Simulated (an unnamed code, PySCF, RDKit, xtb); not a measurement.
# CH4CdO: which of the isomers drawn lies lowest?, part 2 of 2

A sample of isomers of CH4CdO is drawn. Aim: find which of them has the lowest free energy at 298.15 K, then its properties. The sample is small against all isomers, and the most stable one of this formula need not be in it. One structure proposed beforehand is put among the starts (marked given), to see whether the search confirms or beats it.

xtb, the unnamed code and PySCF; isolated molecules. The steps go on from the part before.

**12. Density, orbitals and dipole (PBE0/def2-TZVPD)**

input.yaml reads:

```yaml
crystal:
  periodic: [false, false, false]
  atoms:
    - {symbol: C, position_ang: [-1.068484, 0.668034, -0.159306]}
    - {symbol: Cd, position_ang: [0.529052, -0.608692, 0.263032]}
    - {symbol: O, position_ang: [1.991301, -1.833870, 0.762064]}
    - {symbol: H, position_ang: [-2.024888, 0.137717, -0.043911]}
    - {symbol: H, position_ang: [-0.994507, 1.034695, -1.193478]}
    - {symbol: H, position_ang: [-1.059119, 1.532597, 0.520115]}
    - {symbol: H, position_ang: [2.657497, -1.929616, 0.073173]}
basis:
  gaussian:
    orbitals: def2-TZVPD
hamiltonian:
  xc: {name: PBE0}
output: {forces: true, orbitals: {seedname: orbitals}}
```

Launch:

```
$ dft run input.yaml --threads 2 --pin off --max-ram 5220MiB --events-out events.jsonl --progress --plain --runs-dir runs
```

What it wrote, shortened:

```text
Warning: RAYON_NUM_THREADS=2 ignored (pool sized by the plan → 2); use --threads N
Functional definition: PBE0
  name "PBE0"
[...]
982 factors; their error is unknown
[...]
mean field -7712.01399423 eV, -283.4112868971 hartree, gradient 3.8e-5 eV, S^2 0.000000; 0 other end points of the search recorded, 0 dependent functions left out
[...]
reference -7712.01403194 eV, -283.4112882829 hartree; 19, 19 occupied and 134, 134 virtual orbitals, 982 factors
Total energy: -7712.01403194 eV, -283.4112882829 hartree
Atom 0 at    -1.068484     0.668034    -0.159306 Å, force    -0.231334     0.189400    -0.073217 eV/Å
Atom 1 at     0.529052    -0.608692     0.263032 Å, force    -0.162121     0.127436    -0.038136 eV/Å
Atom 2 at     1.991301    -1.833870     0.762064 Å, force     0.232046    -0.095643    -0.116814 eV/Å
Atom 3 at    -2.024888     0.137717    -0.043911 Å, force     0.267970     0.129402    -0.021142 eV/Å
Atom 4 at    -0.994507     1.034695    -1.193478 Å, force    -0.010707    -0.103235     0.274538 eV/Å
Atom 5 at    -1.059119     1.532597     0.520115 Å, force     0.008880    -0.242763    -0.172425 eV/Å
Atom 6 at     2.657497    -1.929616     0.073173 Å, force    -0.104735    -0.004598     0.147195 eV/Å
Dipole moment:    -0.195103     0.286922    -0.311527 e Å
```

It took 2.9 s on 2 threads of Arm Neoverse V2, shared host.

**13. Frequencies after a tight-binding relaxation (GFN2-xTB)**

start.xyz reads:

```xyz
7
c800
C     -1.068484     0.668034    -0.159306
Cd     0.529052    -0.608692     0.263032
O      1.991301    -1.833870     0.762064
H     -2.024888     0.137717    -0.043911
H     -0.994507     1.034695    -1.193478
H     -1.059119     1.532597     0.520115
H      2.657497    -1.929616     0.073173
```

Launch:

```
$ xtb start.xyz --gfn 2 --ohess tight
```

What it wrote, shortened:

```text
* xtb version 6.7.1
[...]
          :  # basis functions                  16          :
[...]
          :  # electrons                        16          :
[...]
          :  Hamiltonian                  GFN2-xTB          :
[...]
          :  net charge                          0          :
          :  unpaired electrons                  0          :
[...]
   *** convergence criteria satisfied after 11 iterations ***
[...]
   *** GEOMETRY OPTIMIZATION CONVERGED AFTER 17 ITERATIONS ***
[...]
   *** convergence criteria satisfied after 3 iterations ***
[...]
         ::                     SUMMARY                     ::
         :::::::::::::::::::::::::::::::::::::::::::::::::::::
         :: total energy              -8.774858643392 Eh    ::
         :: gradient norm              0.000292689033 Eh/a0 ::
         :: HOMO-LUMO gap              3.666307224663 eV    ::
         ::.................................................::
         :: SCC energy                -8.848313769742 Eh    ::
         :: -> isotropic ES            0.091050973838 Eh    ::
         :: -> anisotropic ES          0.001382841723 Eh    ::
         :: -> anisotropic XC          0.002616566747 Eh    ::
         :: -> dispersion             -0.002358837223 Eh    ::
         :: repulsion energy           0.073455126350 Eh    ::
         :: add. restraining           0.000000000000 Eh    ::
         :: total charge               0.000000000000 e     ::
         :::::::::::::::::::::::::::::::::::::::::::::::::::::
[...]
         8        2.0000           -0.3708068             -10.0902 (HOMO)
         9                         -0.2360724              -6.4239 (LUMO)
[...]
     #   Z          covCN         q      C6AA      α(0)
     1   6          3.612    -0.206    25.169     7.243
     2  48          1.576     0.382   192.778    26.651
     3   8          1.540    -0.633    26.044     6.885
     4   1          0.925     0.065     2.139     2.287
     5   1          0.925     0.059     2.208     2.324
     6   1          0.925     0.064     2.149     2.292
     7   1          0.808     0.268     0.825     1.426
[...]
          | TOTAL ENERGY               -8.774858643392 Eh   |
          | TOTAL ENTHALPY             -8.722989704193 Eh   |
          | TOTAL FREE ENERGY          -8.760403970136 Eh   |
          | GRADIENT NORM               0.000292721139 Eh/α |
[...]
```

**14. Electronic excitations (TD-CAM-B3LYP/def2-SVPD)**

An in-house driver calls PySCF's response routines at TD-CAM-B3LYP/def2-SVPD; it has no typed input.

What it wrote:

```text
coarse grid: 28456 points
cycle   1  E = -282.3697540543  dE = -1.335e+01  |g| = 1.957e+00  |ddm| = 5.958e+00
cycle   2  E = -280.7092431550  dE =  1.661e+00  |g| = 3.848e+00  |ddm| = 7.852e+00
cycle   3  E = -283.2944875381  dE = -2.585e+00  |g| = 1.327e-01  |ddm| = 5.202e+00
cycle   4  E = -283.2992049130  dE = -4.717e-03  |g| = 8.806e-02  |ddm| = 4.152e-01
cycle   5  E = -283.3008089268  dE = -1.604e-03  |g| = 1.825e-02  |ddm| = 1.106e-01
cycle   6  E = -283.3009392042  dE = -1.303e-04  |g| = 6.870e-03  |ddm| = 3.987e-02
cycle   7  E = -283.3009548118  dE = -1.561e-05  |g| = 3.089e-03  |ddm| = 1.204e-02
cycle   8  E = -283.3009567194  dE = -1.908e-06  |g| = 1.467e-03  |ddm| = 4.055e-03
final grid: 58312 points
cycle   9  E = -283.3009482099  dE =  3.210e-07  |g| = 2.087e-03  |ddm| = 3.238e-03
cycle  10  E = -283.3009470326  dE =  1.177e-06  |g| = 3.279e-03  |ddm| = 4.111e-03
cycle  11  E = -283.3009490133  dE = -1.981e-06  |g| = 1.729e-04  |ddm| = 2.448e-03
cycle  12  E = -283.3009490196  dE = -6.285e-09  |g| = 2.365e-05  |ddm| = 2.160e-04
cycle  13  E = -283.3009490199  dE = -2.505e-10  |g| = 1.060e-05  |ddm| = 5.202e-05
converged SCF energy = -283.3009490199

Static polarisability (au): isotropic 48.561, principal 39.412 39.538 66.733

Singlet excitations
state   eV       nm        f      main configurations
  1   5.7235    216.6   0.02958   H->L 0.93
  2   6.3681    194.7   0.14357   H-1->L 0.60, H->L+2 0.24
  3   6.5568    189.1   0.00122   H->L+1 0.96
  4   6.6837    185.5   0.05935   H-1->L+1 0.92
  5   6.7489    183.7   0.02150   H-1->L+2 0.96
  6   7.0388    176.1   0.27354   H-2->L 0.40, H-1->L 0.29, H->L+2 0.20
  7   7.2435    171.2   0.03829   H->L+2 0.46, H-2->L 0.29, H-2->L+1 0.10
  8   7.8389    158.2   0.19553   H-2->L+1 0.83

Triplet excitations (Tamm-Dancoff, eV): 5.3057 5.3720 6.1668
```

The roots found:

```
excited state  energy (eV)  strength
            1        5.723    0.0296
            2        6.368    0.1436
            3        6.557    0.0012
            4        6.684    0.0593
            5        6.749    0.0215
            6        7.039    0.2735
            7        7.244    0.0383
            8        7.839    0.1955
```

**15. The cation at the same geometry (PBE0/def2-TZVPD)**

Edit input.yaml of step 12 so:

```diff
@@ -11,6 +11,5 @@
 basis:
-  gaussian:
-    orbitals: def2-TZVPD
-hamiltonian:
-  xc: {name: PBE0}
-output: {forces: true, orbitals: {seedname: orbitals}}
+  gaussian: {orbitals: def2-TZVPD}
+total_charge: 1
+magnetization: {spin_polarized: true, initial_magnetization: 1}
+hamiltonian: {xc: pbe0}
```

Launch:

```
$ dft run input.yaml --threads 2 --pin off --max-ram 5220MiB --events-out events.jsonl --progress --plain --runs-dir runs
```

What it wrote:

```text
Warning: RAYON_NUM_THREADS=2 ignored (pool sized by the plan → 2); use --threads N
[... 2 set-up lines as earlier in the session ...]
  parameter a = 0.25
  parameter kappa = 0.804
  parameter beta = 0.06672455060314922
  exchange = (1 - a)*pbe_x(kappa = kappa, mu = beta*pi^2/3) + a*exact_x
  correlation = pbe_c(beta = beta)
982 factors; their error is unknown
mean field evaluation 1: about -7676.2776 eV, gradient 8.2e1 eV
mean field evaluation 2: about -7537.7663 eV, gradient 1.5e2 eV
mean field evaluation 4: about -7696.6703 eV, gradient 3.5e1 eV
mean field evaluation 8: about -7701.9073 eV, gradient 4.9e-1 eV
mean field evaluation 16: about -7701.9801 eV, gradient 1.1e-2 eV
mean field evaluation 32: about -7702.1360 eV, gradient 1.2e-5 eV
mean field -7702.13598192 eV, -283.0482766403 hartree, gradient 1.1e-5 eV, S^2 0.775630; 4 other end points of the search recorded, 0 dependent functions left out
reference -7702.13602106 eV, -283.0482780787 hartree; 19, 18 occupied and 134, 135 virtual orbitals, 982 factors
Total energy: -7702.13602106 eV, -283.0482780787 hartree
```

It took 20 s on 2 threads of Arm Neoverse V2, shared host; peak memory 0.49 GiB.

Difference from the parent: 9.88 eV.

**16. The anion at the same geometry (PBE0/def2-TZVPD)**

Edit input.yaml of step 15 so:

```diff
@@ -11,5 +11,11 @@
 basis:
-  gaussian: {orbitals: def2-TZVPD}
-total_charge: 1
-magnetization: {spin_polarized: true, initial_magnetization: 1}
-hamiltonian: {xc: pbe0}
+  gaussian:
+    orbitals: def2-TZVPD
+magnetization:
+  spin_polarized: true
+  initial_magnetization: 1
+total_charge: -1
+hamiltonian:
+  xc: pbe0
+scf:
+  lower_state_search: "off"
```

Launch:

```
$ dft run input.yaml --threads 2 --pin off --max-ram 5220MiB --events-out events.jsonl --progress --plain --runs-dir runs
```

What it wrote, shortened:

```text
Warning: RAYON_NUM_THREADS=2 ignored (pool sized by the plan → 2); use --threads N
[... 2 set-up lines as earlier in the session ...]
[...]
982 factors; their error is unknown
[...]
mean field -7711.39219529 eV, -283.3884362075 hartree, gradient 9.3e-6 eV, S^2 0.751765; 0 other end points of the search recorded, 0 dependent functions left out
reference -7711.39222654 eV, -283.3884373560 hartree; 20, 19 occupied and 133, 134 virtual orbitals, 982 factors
Total energy: -7711.39222654 eV, -283.3884373560 hartree
Checks for a lower state left out: stability, starts, cluster_reference, orbital_swaps, neighbouring_geometries, increment
```

It took 3.9 s on 2 threads of Arm Neoverse V2, shared host.

Parent less the species with the added electron: -0.62 eV. The extra electron isn't bound at this geometry, so the number measures the basis, not the molecule.

**17. The triplet at the same geometry (PBE0/def2-TZVPD)**

Edit input.yaml of step 16 so:

```diff
@@ -13,9 +13,6 @@
     orbitals: def2-TZVPD
+hamiltonian:
+  xc: pbe0
 magnetization:
   spin_polarized: true
-  initial_magnetization: 1
-total_charge: -1
-hamiltonian:
-  xc: pbe0
-scf:
-  lower_state_search: "off"
+  initial_magnetization: 2
```

Launch:

```
$ dft run input.yaml --threads 2 --pin off --max-ram 5220MiB --events-out events.jsonl --progress --plain --runs-dir runs
```

What it wrote, shortened:

```text
Warning: RAYON_NUM_THREADS=2 ignored (pool sized by the plan → 2); use --threads N
[... 7 set-up lines as earlier in the session ...]
982 factors; their error is unknown
mean field evaluation 1: about -7693.4293 eV, gradient 5.7e1 eV
mean field evaluation 2: about -7609.9279 eV, gradient 1.3e2 eV
mean field evaluation 4: about -7702.6576 eV, gradient 3.0e1 eV
mean field evaluation 8: about -7706.7729 eV, gradient 4.7e-1 eV
mean field evaluation 16: about -7706.8501 eV, gradient 2.0e-3 eV
mean field evaluation 32: about -7706.8645 eV, gradient 6.4e-3 eV
mean field evaluation 64: about -7706.8643 eV, gradient 3.4e-5 eV
mean field -7706.86445723 eV, -283.2220449029 hartree, gradient 7.6e-6 eV, S^2 2.012121; 6 other end points of the search recorded, 0 dependent functions left out
reference -7706.86449983 eV, -283.2220464682 hartree; 20, 18 occupied and 133, 135 virtual orbitals, 982 factors
Total energy: -7706.86449983 eV, -283.2220464682 hartree
```

Run time: 26 s. Hardware: 2 threads of Arm Neoverse V2, shared host; peak memory 0.5 GiB.

It lies 5.15 eV above the singlet.

**18. Stability of the closed-shell solution (PBE0/def2-SVP)**

job.py reads:

```python
# [CH3][Cd][OH]
from pyscf import gto, dft

mol = gto.Mole()
mol.atom = [
    ('C', (-1.068484, 0.668034, -0.159306)),
    ('Cd', (0.529052, -0.608692, 0.263032)),
    ('O', (1.991301, -1.833870, 0.762064)),
    ('H', (-2.024888, 0.137717, -0.043911)),
    ('H', (-0.994507, 1.034695, -1.193478)),
    ('H', (-1.059119, 1.532597, 0.520115)),
    ('H', (2.657497, -1.929616, 0.073173)),
]
mol.basis = 'def2-svp'
mol.verbose = 3
mol.ecp = {'Cd': 'def2-svp'}
mol.max_memory = 3720
mol.build()

mf = dft.RKS(mol)
mf.xc = 'pbe0'
mf = mf.density_fit(auxbasis='def2-universal-jkfit')
mf.grids.level = 3
mf.max_cycle = 100
mf.kernel()
if not mf.converged:
    mf = mf.newton().run(mf.mo_coeff, mf.mo_occ)

energy = mf.e_tot
print('E = %.10f Eh' % energy)
mo_i, mo_e, stable_i, stable_e = mf.stability(internal=True, external=True, return_status=True)
print('stable: internal', stable_i, 'external', stable_e)
```

Launch:

```
$ OMP_NUM_THREADS=2 python job.py
```

What it wrote:

```text
converged SCF energy = -283.226220740974
E = -283.2262207410 Eh
<class 'pyscf.df.df_jk.DFRKS'> wavefunction is stable in the internal stability analysis
<class 'pyscf.df.df_jk.DFRKS'> wavefunction is stable in the real -> complex stability analysis
<class 'pyscf.df.df_jk.DFRKS'> wavefunction is stable in the RHF/RKS -> UHF/UKS stability analysis
stable: internal True external True
```

**19. Results**

This closing draws on all 2 parts.

| quantity | value |
| --- | --- |
| lowest structure found | [CH3][Cd][OH], singlet, C1 |
| next finalist | [CH3][O][CdH] ‡, singlet, 20.2 kcal/mol higher in G |
| share at equilibrium, among the finalists | 100.0 % |
| funnel | 8 starts, 4 minima at GFN2-xTB, 7 screening runs, 3 relaxed, 3 ranked |
| harmonic wavenumbers, lowest and highest (PBE0-D4/def2-SVP) | 22 and 3900 cm⁻¹ |
| rotational constants, same geometry | 4.262, 0.1202, 0.1196 cm⁻¹ |
| dipole moment (PBE0/def2-TZVPD) | 2.24 D |
| HOMO energy (PBE0/def2-TZVPD) | -7.69 eV |
| LUMO energy (PBE0/def2-TZVPD) | -0.70 eV |
| HOMO–LUMO gap (PBE0/def2-TZVPD) | 6.99 eV |
| lowest excitation (TD-CAM-B3LYP/def2-SVPD) | 5.72 eV (f = 0.030) |
| strongest of the states computed, same level | 7.04 eV (f = 0.274) |
| lowest triplet excitation, same level, Tamm-Dancoff | 5.31 eV |
| vertical ionisation energy | 9.88 eV |
| vertical electron affinity | -0.62 eV (unbound: the value depends on the basis) |
| vertical triplet less singlet | +5.15 eV |

In words: The lowest structure found is `[CH3][Cd][OH]`. The margin of 20.2 kcal/mol over the next finalist is beyond the usual error of the last level; it says nothing of structures that weren't ranked. HF/STO-3G, r2SCAN-D4/def2-SVP, PBE0-D4/def2-SVP, HF/def2-TZVP and MP2/def2-TZVP already put its bonding pattern lowest among the structures in one piece; GFN2-xTB favours the singlet [CH3][O][CdH] ‡. Spin-orbit coupling, which matters for elements this heavy, is left out. The structure proposed beforehand is the winner. The search is not exhaustive (a finite list of starts, one conformer a finalist), so a lower isomer can't be ruled out. Only 1 drawn pattern was tried, so whole families of isomers are missing, and the result ranks this sample alone.

‡ marks the bonded skeleton alone, with all bonds drawn single: no Lewis structure was assigned that passes a check against the bond lengths.
